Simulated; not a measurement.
# BeNi: the cost of one run

Computed with an electronic-structure code (DFT PBE, scalar-relativistic, plane waves, PAW, unless a step's input says otherwise).

2 further runs of the same task are left out: 2 set aside as unsound or not needed.

### Step 1. Starting point

The structure is cubic, space group Pm-3m (No. 221). The conventional cell has a = 2.611 Å, b = 2.611 Å, c = 2.611 Å, α = 90.00°, β = 90.00°, γ = 90.00°. Be (site symmetry m-3m) has 8 Ni at 2.26 Å as nearest neighbours. Ni (site symmetry m-3m) has 8 Be at 2.26 Å as nearest neighbours.

As a file:

```cif
data_structure
_symmetry_space_group_name_H-M 'P 1'
_symmetry_Int_Tables_number 1
_cell_length_a 2.6111
_cell_length_b 2.6111
_cell_length_c 2.6111
_cell_angle_alpha 90.000
_cell_angle_beta 90.000
_cell_angle_gamma 90.000
_cell_volume 17.80
loop_
_atom_site_label
_atom_site_type_symbol
_atom_site_fract_x
_atom_site_fract_y
_atom_site_fract_z
_atom_site_occupancy
Be1 Be 0.00000 0.00000 0.00000 1
Ni1 Ni 0.50000 0.50000 0.50000 1
```

It goes back to an entry of the Materials Project, which need not be the stable form.

This cell was relaxed beforehand with the same method: volume 8.90 Å³/atom, gap on the mesh none (metal).

### Step 2. The bulk in the plane's own cell

The same crystal, re-cut so that c stands normal to the (110) plane; its mesh matches that of the cells to come, so errors of the mesh cancel.

input.yaml reads:

```yaml
crystal:
  lattice:
    - [2.6111137996, 0.0, 0.0]
    - [0.0, 3.6926725484, 0.0]
    - [0.0, 0.0, 3.6926725484]
  atoms:
    - { symbol: Be, position: [0.0, 0.0, 0.0] }
    - { symbol: Be, position: [0.0, 0.5, 0.5] }
    - { symbol: Ni, position: [0.5, 0.5, 0.0] }
    - { symbol: Ni, position: [0.5, 1.0, 0.5] }
basis:
  ecutwfc: 420
kpoints:
  mp_grid: { grid: [14, 10, 12] }
hamiltonian:
  xc: pbe
scf:
  occupations: { method: gaussian, width: 0.1 }
output:
  forces: true
  stress: true
  eigenvalues: true
```

Started as:

```
$ dft run input.yaml --threads 2 --pin off --max-ram 5120MiB --backend cpu --events-out ev --progress --plain --runs-dir out
```

Q: Estimate wall time and peak memory on 2 threads of Arm Neoverse V1, shared host.

About 7.1 s, with a peak of 0.49 GiB.
